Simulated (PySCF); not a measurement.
# C₆H₆MoN₆ (+3): ligand-field states

What do calculations give for the ligand-field states of C₆H₆MoN₆ (+3)?

Programs: PySCF 2.14.0, with routines of our own; each step states its level. All values are computed. Atoms count from 0.

## (1) The starting structure

19 atoms, charge 3, states of the metal's open shell are computed; geometry from: model geometry, bond lengths from ionic radii.

## (2) Ligand-field states: state-averaged CASSCF

What the job is given:

```
{"job": {"kind": "lf", "basis": {"metal": "x2c-TZVPall", "ligand": "x2c-SVPall"}, "nevpt": true}, "charge": 3, "metal": "Mo", "open_shell": "d3"}
Mo     0.000000     0.000000     0.000000
N      1.491995    -0.861404     1.218209
C      2.305168    -1.330889     1.882162
H      3.068843    -1.771797     2.505701
N      0.000000     1.722808     1.218209
C      0.000000     2.661779     1.882162
H      0.000000     3.543595     2.505701
N     -1.491995    -0.861404     1.218209
C     -2.305168    -1.330889     1.882162
H     -3.068843    -1.771797     2.505701
N      1.491995     0.861404    -1.218209
C      2.305168     1.330889    -1.882162
H      3.068843     1.771797    -2.505701
N     -1.491995     0.861404    -1.218209
C     -2.305168     1.330889    -1.882162
H     -3.068843     1.771797    -2.505701
N     -0.000000    -1.722808    -1.218209
C     -0.000000    -2.661779    -1.882162
H     -0.000000    -3.543595    -2.505701
```

Method: state-averaged CASSCF of the metal d shell, SC-NEVPT2 on the averaged canonical orbitals, state-interaction spin-orbit coupling.

Command:

```bash
$ OMP_NUM_THREADS=1 python lf_run.py task.json out
```

One launch serves the whole session: the jobs run in the order shown.

Log:

```text
basis functions 261, electrons 123, active (3e, 5o)
stage 1: DIIS on the effective Fock matrix, level shift 0.30
cycle   1  E = -4600.0589579810  dE = -4.600e+03  max|g| = 1.468e+00
cycle   2  E = -4601.0068545985  dE = -9.479e-01  max|g| = 7.888e-01
cycle   3  E = -4601.0388658663  dE = -3.201e-02  max|g| = 1.178e+00
cycle   4  E = -4602.1030761314  dE = -1.064e+00  max|g| = 3.958e-01
cycle   5  E = -4602.2747696006  dE = -1.717e-01  max|g| = 7.157e-02
cycle   6  E = -4602.2935375493  dE = -1.877e-02  max|g| = 2.876e-02
cycle   7  E = -4602.2976217977  dE = -4.084e-03  max|g| = 2.482e-02
cycle   8  E = -4602.2991655452  dE = -1.544e-03  max|g| = 1.200e-02
cycle   9  E = -4602.2994367721  dE = -2.712e-04  max|g| = 7.863e-03
cycle  10  E = -4602.2995167899  dE = -8.002e-05  max|g| = 4.058e-03
[... 3 cycles left out ...]
cycle  14  E = -4602.2995411361  dE = -3.998e-07  max|g| = 4.422e-04
cycle  15  E = -4602.2995412778  dE = -1.416e-07  max|g| = 2.765e-04
cycle  16  E = -4602.2995413306  dE = -5.280e-08  max|g| = 1.755e-04
cycle  17  E = -4602.2995413505  dE = -1.989e-08  max|g| = 1.155e-04
cycle  18  E = -4602.2995413595  dE = -8.980e-09  max|g| = 7.336e-05
cycle  19  E = -4602.2995413631  dE = -3.659e-09  max|g| = 4.619e-05
cycle  20  E = -4602.2995413646  dE = -1.463e-09  max|g| = 2.879e-05
cycle  21  E = -4602.2995413651  dE = -5.375e-10  max|g| = 1.870e-05
cycle  22  E = -4602.2995413653  dE = -2.228e-10  max|g| = 1.214e-05
cycle  23  E = -4602.2995413654  dE = -9.641e-11  max|g| = 7.949e-06
converged average energy = -4602.2995413654

 mult deg   label        CASSCF/cm-1   NEVPT2/cm-1
   4   1   4A2g                0.0           0.0
   2   2   2Eg             13064.7       11399.9
   2   3   2T1g            13497.8       11719.7
   2   3   2T2g            20957.7       18241.6
   4   3   4T2g            32935.3       36415.7
   4   3   4T1g            40410.3       42115.1
   2   1   2A1g            43185.6       45366.4
   2   3   2T2g            45366.0       46945.4
   2   3   2T1g            45718.8       47237.1
   2   2   2Eg             47168.5       48436.2
   2   3   2T1g            50749.4       51009.2
   2   3   2T2g            54673.3       53454.0
   2   1   2A2g            56605.7       55244.9
   2   2   2Eg             66099.3       62891.4
   4   3   4T1g            68240.9       74030.5
   2   3   2T1g            78071.8       82621.1
   2   3   2T2g            79941.8       83664.3
   2   3   2T1g            84492.8       86956.9
   2   3   2T2g            98473.0       96991.6
   2   2   2Eg            115946.0      121237.1

spin-orbit levels / cm-1
      0.00  x4  4A2g 1.00
  11374.43  x4  2Eg 0.98
  11646.93  x4  2T1g 0.98
  11810.02  x2  2T1g 1.00
  18274.69  x4  2T2g 0.98
  18462.54  x2  2T2g 1.00
  36186.68  x2  4T2g 1.00
  36340.15  x4  4T2g 0.99
  36582.46  x4  4T2g 0.99
  36624.21  x2  4T2g 1.00
  42008.85  x2  4T1g 0.98
  42146.37  x4  4T1g 0.99
  42230.54  x2  4T1g 0.99
  42255.83  x2  4T1g 0.99
  42255.84  x2  4T1g 0.99
  45467.51  x2  2A1g 0.97
  46894.79  x2  2T2g 0.99
  46948.70  x4  2T2g 0.95 2Eg 0.04
  46984.58  x2  2T1g 0.98
  47455.58  x4  2T1g 0.99
  48571.83  x4  2Eg 0.96 2T2g 0.04
```

Run time: 84 s. Hardware: 1 thread of AMD EPYC 7R43, shared host; peak memory 0.85 GiB.

Warnings kept with the result: strongly covalent, metal-shell active space is small for this complex.

From this job:

```tsv
quantity	value
spin-orbit constant ζ	700 cm⁻¹
```

Powder susceptibility:

```tsv
T (K)	χT (cm³ K/mol)	μ(eff)
2	1.806	3.80
5	1.806	3.80
10	1.806	3.80
20	1.806	3.80
30	1.806	3.80
50	1.807	3.80
75	1.808	3.80
100	1.808	3.80
150	1.810	3.80
200	1.811	3.81
250	1.812	3.81
300	1.814	3.81
```

## (3) Ligand-field states: state-averaged CASSCF (polar angle and twist at [50, 60]°)

What the job is given:

```
{"job": {"kind": "lf", "basis": {"metal": "x2c-TZVPall", "ligand": "x2c-SVPall"}, "nevpt": true, "reuse": true}, "charge": 3, "metal": "Mo", "open_shell": "d3"}
Mo     0.000000     0.000000     0.000000
N      1.399803    -0.808177     1.356282
C      2.162729    -1.248652     2.095488
H      2.879217    -1.662316     2.789698
N      0.000000     1.616354     1.356282
C      0.000000     2.497305     2.095488
H      0.000000     3.324633     2.789698
N     -1.399803    -0.808177     1.356282
C     -2.162729    -1.248652     2.095488
H     -2.879217    -1.662316     2.789698
N      1.399803     0.808177    -1.356282
C      2.162729     1.248652    -2.095488
H      2.879217     1.662316    -2.789698
N     -1.399803     0.808177    -1.356282
C     -2.162729     1.248652    -2.095488
H     -2.879217     1.662316    -2.789698
N     -0.000000    -1.616354    -1.356282
C     -0.000000    -2.497305    -2.095488
H     -0.000000    -3.324633    -2.789698
```

With the program's defaults for keys left out, this is: state-averaged CASSCF of the metal d shell, SC-NEVPT2 on the averaged canonical orbitals, state-interaction spin-orbit coupling.

Log:

```text
basis functions 261, electrons 123, active (3e, 5o)
start from the orbitals of the previous structure
stage 1: DIIS on the effective Fock matrix, level shift 0.30
cycle   1  E = -4595.4934771384  dE = -4.595e+03  max|g| = 5.127e+00
cycle   2  E = -4601.6830007804  dE = -6.190e+00  max|g| = 7.678e-01
cycle   3  E = -4602.2150157760  dE = -5.320e-01  max|g| = 2.457e-01
cycle   4  E = -4602.2800108792  dE = -6.500e-02  max|g| = 6.683e-02
cycle   5  E = -4602.2896331656  dE = -9.622e-03  max|g| = 2.456e-02
cycle   6  E = -4602.2915130604  dE = -1.880e-03  max|g| = 1.162e-02
cycle   7  E = -4602.2919066127  dE = -3.936e-04  max|g| = 6.639e-03
cycle   8  E = -4602.2920178408  dE = -1.112e-04  max|g| = 3.728e-03
cycle   9  E = -4602.2920461783  dE = -2.834e-05  max|g| = 1.948e-03
cycle  10  E = -4602.2920548814  dE = -8.703e-06  max|g| = 1.018e-03
cycle  11  E = -4602.2920570578  dE = -2.176e-06  max|g| = 4.812e-04
cycle  12  E = -4602.2920576856  dE = -6.278e-07  max|g| = 2.423e-04
cycle  13  E = -4602.2920578661  dE = -1.806e-07  max|g| = 1.536e-04
cycle  14  E = -4602.2920579362  dE = -7.010e-08  max|g| = 8.718e-05
cycle  15  E = -4602.2920579589  dE = -2.265e-08  max|g| = 4.734e-05
cycle  16  E = -4602.2920579659  dE = -7.045e-09  max|g| = 2.494e-05
cycle  17  E = -4602.2920579679  dE = -2.019e-09  max|g| = 1.222e-05
cycle  18  E = -4602.2920579684  dE = -4.620e-10  max|g| = 6.152e-06
converged average energy = -4602.2920579684

 mult deg   label        CASSCF/cm-1   NEVPT2/cm-1
   4   1   4A2g                0.0           0.0
   2   2   2Eg             12948.2       11265.4
   2   2   2Eg             13225.7       11551.7
   2   1   2A2g            14358.0       12380.3
   2   1   2A1g            20346.6       17738.3
   2   2   2Eg             21317.9       18556.4
   4   2   4Eg             32600.3       36144.3
   4   1   4A1g            33053.5       36465.4
   4   1   4A2g            39451.5       41437.7
   4   2   4Eg             40537.5       42153.8
   2   1   2A1g            43021.5       45216.3
   2   2   2Eg             45037.4       46657.5
   2   2   2Eg             45337.5       46967.4
   2   1   2A1g            45446.1       46983.3
   2   1   2A2g            45483.7       47066.5
   2   2   2Eg             47210.5       48395.2
   2   1   2A2g            50281.1       50585.9
   2   2   2Eg             50662.0       50935.1
   2   2   2Eg             53943.5       52883.2
   2   1   2A1g            54956.8       53767.0
   2   1   2A2g            56444.4       55113.9
   2   2   2Eg             66012.7       62823.3
   4   2   4Eg             67134.6       73213.2
   4   1   4A2g            69717.7       74931.0
   2   2   2Eg             77504.5       82119.9
   2   1   2A2g            78427.0       82762.5
   2   1   2A1g            79215.3       83061.9
   2   2   2Eg             79825.7       83532.1
   2   1   2A2g            84101.2       86581.0
   2   2   2Eg             84226.6       86702.8
   2   2   2Eg             97451.2       96243.9
   2   1   2A1g            99293.9       97549.3
   2   2   2Eg            115837.0      120973.7

spin-orbit levels / cm-1
      0.00  x2  4A2g 1.00
     11.82  x2  4A2g 1.00
  11195.84  x2  2Eg 0.99
  11294.70  x2  2Eg 0.98
  11534.77  x2  2Eg 0.98
  11551.22  x2  2Eg 0.98
  12359.72  x2  2A2g 0.98
  17849.03  x2  2A1g 0.97
  18606.17  x2  2Eg 0.99
  18704.96  x2  2Eg 0.98
  35971.03  x2  4Eg 0.92 4A1g 0.08
  36082.66  x2  4Eg 0.95 4A1g 0.04
  36195.51  x2  4Eg 0.87 4A1g 0.12
  36373.82  x2  4Eg 0.99
  36498.30  x2  4A1g 0.86 4Eg 0.12
  36572.71  x2  4A1g 0.87 4Eg 0.12
  41483.24  x2  4A2g 0.97
  41560.22  x2  4A2g 0.98
  42071.35  x2  4Eg 0.97
  42170.31  x2  4Eg 0.99
  42255.98  x2  4Eg 0.99
  42344.37  x2  4Eg 0.99
  45318.46  x2  2A1g 0.97
  46602.40  x2  2Eg 0.97
  46693.67  x2  2Eg 0.93 2Eg 0.03
  46770.64  x2  2Eg 0.79 2A2g 0.17
  46955.67  x2  2A1g 0.87 2A2g 0.09
  47225.23  x2  2Eg 0.96 2Eg 0.03
  47243.20  x2  2A2g 0.73 2Eg 0.20 2A1g 0.07
  48479.36  x2  2Eg 0.97
```

Run time: 72 s. Hardware: 1 thread of AMD EPYC 7R43, shared host; peak memory 0.77 GiB.

Warnings kept with the result: strongly covalent, metal-shell active space is small for this complex.

In short:

```tsv
quantity	value
spin-orbit constant ζ	700 cm⁻¹
```

Powder susceptibility:

```tsv
T (K)	χT (cm³ K/mol)	μ(eff)
2	1.251	3.16
20	1.764	3.76
100	1.806	3.80
300	1.814	3.81
```

## (4) Ligand-field states: state-averaged CASSCF (polar angle and twist at [59, 60]°)

What the job is given:

```
{"job": {"kind": "lf", "basis": {"metal": "x2c-TZVPall", "ligand": "x2c-SVPall"}, "nevpt": true, "reuse": true}, "charge": 3, "metal": "Mo", "open_shell": "d3"}
Mo     0.000000     0.000000     0.000000
N      1.566313    -0.904312     1.086730
C      2.419991    -1.397183     1.679024
H      3.221706    -1.860053     2.235265
N      0.000000     1.808623     1.086730
C      0.000000     2.794365     1.679024
H      0.000000     3.720106     2.235265
N     -1.566313    -0.904312     1.086730
C     -2.419991    -1.397183     1.679024
H     -3.221706    -1.860053     2.235265
N      1.566313     0.904312    -1.086730
C      2.419991     1.397183    -1.679024
H      3.221706     1.860053    -2.235265
N     -1.566313     0.904312    -1.086730
C     -2.419991     1.397183    -1.679024
H     -3.221706     1.860053    -2.235265
N     -0.000000    -1.808623    -1.086730
C     -0.000000    -2.794365    -1.679024
H     -0.000000    -3.720106    -2.235265
```

Level: state-averaged CASSCF of the metal d shell, SC-NEVPT2 on the averaged canonical orbitals, state-interaction spin-orbit coupling.

Log:

```text
basis functions 261, electrons 123, active (3e, 5o)
start from the orbitals of the previous structure
stage 1: DIIS on the effective Fock matrix, level shift 0.30
cycle   1  E = -4588.0552544599  dE = -4.588e+03  max|g| = 5.924e+00
cycle   2  E = -4600.8756360740  dE = -1.282e+01  max|g| = 6.791e-01
cycle   3  E = -4602.1034167925  dE = -1.228e+00  max|g| = 2.729e-01
cycle   4  E = -4602.2560870800  dE = -1.527e-01  max|g| = 1.109e-01
cycle   5  E = -4602.2844815673  dE = -2.839e-02  max|g| = 5.210e-02
cycle   6  E = -4602.2914094125  dE = -6.928e-03  max|g| = 2.410e-02
cycle   7  E = -4602.2932405505  dE = -1.831e-03  max|g| = 1.322e-02
cycle   8  E = -4602.2937481765  dE = -5.076e-04  max|g| = 7.540e-03
cycle   9  E = -4602.2939002376  dE = -1.521e-04  max|g| = 4.033e-03
cycle  10  E = -4602.2939563908  dE = -5.615e-05  max|g| = 2.084e-03
cycle  11  E = -4602.2939719586  dE = -1.557e-05  max|g| = 9.873e-04
cycle  12  E = -4602.2939764565  dE = -4.498e-06  max|g| = 5.524e-04
cycle  13  E = -4602.2939778202  dE = -1.364e-06  max|g| = 4.181e-04
cycle  14  E = -4602.2939783403  dE = -5.201e-07  max|g| = 2.324e-04
cycle  15  E = -4602.2939785059  dE = -1.656e-07  max|g| = 1.381e-04
cycle  16  E = -4602.2939785622  dE = -5.630e-08  max|g| = 8.727e-05
cycle  17  E = -4602.2939785774  dE = -1.521e-08  max|g| = 3.310e-05
cycle  18  E = -4602.2939785811  dE = -3.689e-09  max|g| = 2.281e-05
cycle  19  E = -4602.2939785821  dE = -9.277e-10  max|g| = 1.173e-05
cycle  20  E = -4602.2939785823  dE = -2.183e-10  max|g| = 6.313e-06
converged average energy = -4602.2939785823

 mult deg   label        CASSCF/cm-1   NEVPT2/cm-1
   4   1   4A2g                0.0           0.0
   2   1   2A2g            12853.3       11232.0
   2   2   2Eg             13010.9       11348.9
   2   2   2Eg             13869.7       12004.8
   2   2   2Eg             20711.0       18053.5
   2   1   2A1g            21572.2       18761.2
   4   1   4A1g            32610.3       36159.9
   4   2   4Eg             32892.5       36359.2
   4   2   4Eg             39856.5       41723.4
   4   1   4A2g            40895.1       42383.3
   2   1   2A1g            43085.2       45268.7
   2   1   2A1g            45063.8       46681.2
   2   2   2Eg             45244.1       46829.8
   2   1   2A2g            45567.0       47087.2
   2   2   2Eg             45514.7       47113.1
   2   2   2Eg             47165.6       48385.2
   2   2   2Eg             50492.1       50774.7
   2   1   2A2g            50721.6       51009.8
   2   1   2A1g            54078.4       52885.2
   2   2   2Eg             54499.9       53398.8
   2   1   2A2g            56448.6       55125.8
   2   2   2Eg             65950.3       62806.2
   4   1   4A2g            66614.4       72918.9
   4   2   4Eg             68822.0       74340.9
   2   1   2A2g            77366.4       82083.2
   2   2   2Eg             78170.9       82567.5
   2   2   2Eg             79564.9       83361.8
   2   1   2A1g            80120.2       83737.2
   2   2   2Eg             84199.3       86687.9
   2   1   2A2g            84423.1       86859.7
   2   1   2A1g            97154.4       95987.4
   2   2   2Eg             98563.8       97103.1
   2   2   2Eg            116009.0      121101.2

spin-orbit levels / cm-1
      0.00  x2  4A2g 1.00
     10.42  x2  4A2g 1.00
  11217.55  x2  2A2g 0.96
  11311.54  x2  2Eg 0.97
  11344.91  x2  2Eg 0.98
  11937.67  x2  2Eg 0.97
  12048.69  x2  2Eg 0.99
  18069.69  x2  2Eg 0.98
  18249.01  x2  2Eg 0.98
  18854.38  x2  2A1g 0.98
  36034.90  x2  4A1g 0.61 4Eg 0.38
  36132.72  x2  4A1g 0.81 4Eg 0.18
  36294.91  x2  4Eg 0.96
  36461.30  x2  4Eg 0.75 4A1g 0.24
  36490.19  x2  4Eg 0.81 4A1g 0.18
  36524.87  x2  4Eg 0.89 4A1g 0.11
  41718.28  x2  4Eg 0.95 4A2g 0.03
  41797.67  x2  4Eg 0.99
  41811.27  x2  4Eg 0.97
  41826.54  x2  4Eg 0.98
  42445.91  x2  4A2g 0.98
  42451.57  x2  4A2g 0.95 4Eg 0.04
  45369.12  x2  2A1g 0.97
  46651.55  x2  2A1g 0.76 2Eg 0.19
  46759.09  x2  2Eg 0.54 2A1g 0.19 2A2g 0.18
  46834.73  x2  2Eg 0.89 2Eg 0.07 2Eg 0.03
  46967.30  x2  2Eg 0.56 2Eg 0.21 2A2g 0.21
  47285.29  x2  2Eg 0.91 2Eg 0.07
  47341.55  x2  2A2g 0.59 2Eg 0.36 2Eg 0.03
  48445.64  x2  2Eg 0.96
```

Run time: 85 s. Hardware: 1 thread of AMD EPYC 7R43, shared host; peak memory 0.77 GiB.

Warnings kept with the result: strongly covalent, metal-shell active space is small for this complex.

From this job:

```tsv
quantity	value
spin-orbit constant ζ	700 cm⁻¹
```

Powder susceptibility:

```tsv
T (K)	χT (cm³ K/mol)	μ(eff)
2	1.272	3.19
20	1.773	3.77
100	1.807	3.80
300	1.814	3.81
```

## (5) Ligand-field states: state-averaged CASSCF (polar angle and twist at [54.7356, 45]°)

What the job is given:

```
{"job": {"kind": "lf", "basis": {"metal": "x2c-TZVPall", "ligand": "x2c-SVPall"}, "nevpt": true, "reuse": true}, "charge": 3, "metal": "Mo", "open_shell": "d3"}
Mo     0.000000     0.000000     0.000000
N      1.591667    -0.659290     1.218209
C      2.459163    -1.018619     1.882162
H      3.273855    -1.356075     2.505701
N     -0.224872     1.708069     1.218209
C     -0.347432     2.639007     1.882162
H     -0.462532     3.513279     2.505701
N     -1.366795    -1.048779     1.218209
C     -2.111731    -1.620388     1.882162
H     -2.811323    -2.157204     2.505701
N      1.591667     0.659290    -1.218209
C      2.459163     1.018619    -1.882162
H      3.273855     1.356075    -2.505701
N     -1.366795     1.048779    -1.218209
C     -2.111731     1.620388    -1.882162
H     -2.811323     2.157204    -2.505701
N     -0.224872    -1.708069    -1.218209
C     -0.347432    -2.639007    -1.882162
H     -0.462532    -3.513279    -2.505701
```

Method: state-averaged CASSCF of the metal d shell, SC-NEVPT2 on the averaged canonical orbitals, state-interaction spin-orbit coupling.

Log:

```text
basis functions 261, electrons 123, active (3e, 5o)
start from the orbitals of the previous structure
stage 1: DIIS on the effective Fock matrix, level shift 0.30
cycle   1  E = -4590.1649702442  dE = -4.590e+03  max|g| = 3.049e+00
cycle   2  E = -4601.1373838256  dE = -1.097e+01  max|g| = 7.082e-01
cycle   3  E = -4602.1404259618  dE = -1.003e+00  max|g| = 2.502e-01
cycle   4  E = -4602.2692234372  dE = -1.288e-01  max|g| = 8.075e-02
cycle   5  E = -4602.2919048170  dE = -2.268e-02  max|g| = 3.208e-02
cycle   6  E = -4602.2964398595  dE = -4.535e-03  max|g| = 1.509e-02
cycle   7  E = -4602.2976759456  dE = -1.236e-03  max|g| = 8.664e-03
cycle   8  E = -4602.2980041533  dE = -3.282e-04  max|g| = 5.184e-03
cycle   9  E = -4602.2980938755  dE = -8.972e-05  max|g| = 2.704e-03
cycle  10  E = -4602.2981207548  dE = -2.688e-05  max|g| = 1.324e-03
cycle  11  E = -4602.2981280022  dE = -7.247e-06  max|g| = 6.024e-04
cycle  12  E = -4602.2981302255  dE = -2.223e-06  max|g| = 3.921e-04
cycle  13  E = -4602.2981309117  dE = -6.862e-07  max|g| = 2.581e-04
cycle  14  E = -4602.2981311712  dE = -2.595e-07  max|g| = 1.555e-04
cycle  15  E = -4602.2981312559  dE = -8.469e-08  max|g| = 8.974e-05
cycle  16  E = -4602.2981312834  dE = -2.747e-08  max|g| = 4.790e-05
cycle  17  E = -4602.2981312907  dE = -7.290e-09  max|g| = 2.519e-05
cycle  18  E = -4602.2981312924  dE = -1.755e-09  max|g| = 1.268e-05
cycle  19  E = -4602.2981312928  dE = -4.320e-10  max|g| = 6.329e-06
converged average energy = -4602.2981312928

 mult deg   label        CASSCF/cm-1   NEVPT2/cm-1
   4   1   4A2                 0.0           0.0
   2   2   2E              12868.0       11189.0
   2   2   2E              13389.5       11579.0
   2   1   2A2             13536.9       11732.1
   2   1   2A1             20505.6       17799.7
   2   2   2E              21040.2       18348.4
   4   1   4A1             31179.8       34412.8
   4   2   4E              31489.8       34759.1
   4   1   4A2             38128.9       39731.1
   4   2   4E              39073.1       40568.2
   2   1   2A1             41694.4       43610.6
   2   1   2A1             43592.9       44929.5
   2   2   2E              43639.6       44950.9
   2   2   2E              44228.1       45502.7
   2   1   2A2             44238.1       45545.2
   2   2   2E              45735.6       46779.4
   2   1   2A2             48765.0       48824.8
   2   2   2E              49312.7       49346.2
   2   2   2E              52845.9       51413.6
   2   1   2A1             53289.8       51892.7
   2   1   2A2             54972.2       53395.2
   2   2   2E              64305.2       60958.5
   4   1   4A2             65054.7       70293.2
   4   2   4E              65198.3       70661.6
   2   1   2A2             74647.7       78782.1
   2   2   2E              75126.4       79274.4
   2   2   2E              76695.6       80034.5
   2   1   2A1             76725.2       80097.5
   2   2   2E              81168.4       83252.0
   2   1   2A2             81393.0       83467.5
   2   1   2A1             94923.5       93023.2
   2   2   2E              95036.4       93252.6
   2   2   2E             111098.0      115864.9

spin-orbit levels / cm-1
      0.00  x2  4A2 1.00
      2.73  x2  4A2 1.00
  11104.15  x2  2E 0.95 2E 0.04
  11203.45  x2  2E 0.96
  11488.01  x2  2E 0.95 2E 0.04
  11631.63  x2  2E 0.71 2A2 0.24 2E 0.03
  11745.01  x2  2A2 0.73 2E 0.26
  17860.52  x2  2A1 0.92 2E 0.06
  18456.61  x2  2E 0.98
  18458.77  x2  2E 0.93 2A1 0.07
  34351.41  x2  4A1 0.75 4E 0.24
  34402.83  x2  4A1 0.94 4E 0.05
  34649.61  x2  4E 0.94 4A1 0.06
  34789.80  x2  4E 0.81 4A1 0.18
  34866.14  x2  4E 0.94 4A1 0.05
  34978.19  x2  4E 0.99
  39767.09  x2  4A2 0.97
  39822.36  x2  4A2 0.98
  40548.52  x2  4E 0.97
  40621.89  x2  4E 0.99
  40659.58  x2  4E 0.99
  40686.99  x2  4E 0.99
  43710.87  x2  2A1 0.96
  44804.07  x2  2E 0.89 2A1 0.04 2A2 0.04
  44927.68  x2  2A1 0.92 2E 0.05
  45092.56  x2  2E 0.90 2E 0.06
  45411.10  x2  2E 0.65 2A2 0.28
  45580.36  x2  2E 0.91 2E 0.07
  45735.87  x2  2A2 0.67 2E 0.30
  46888.30  x2  2E 0.96
```

It took 65 s on 1 thread of AMD EPYC 7R43, shared host; peak memory 0.77 GiB.

Warnings kept with the result: strongly covalent, metal-shell active space is small for this complex.

From this job:

```tsv
quantity	value
spin-orbit constant ζ	693 cm⁻¹
```

Powder susceptibility:

```tsv
T (K)	χT (cm³ K/mol)	μ(eff)
2	1.635	3.62
20	1.801	3.79
100	1.806	3.80
300	1.812	3.81
```

[end of part 1 of 2]
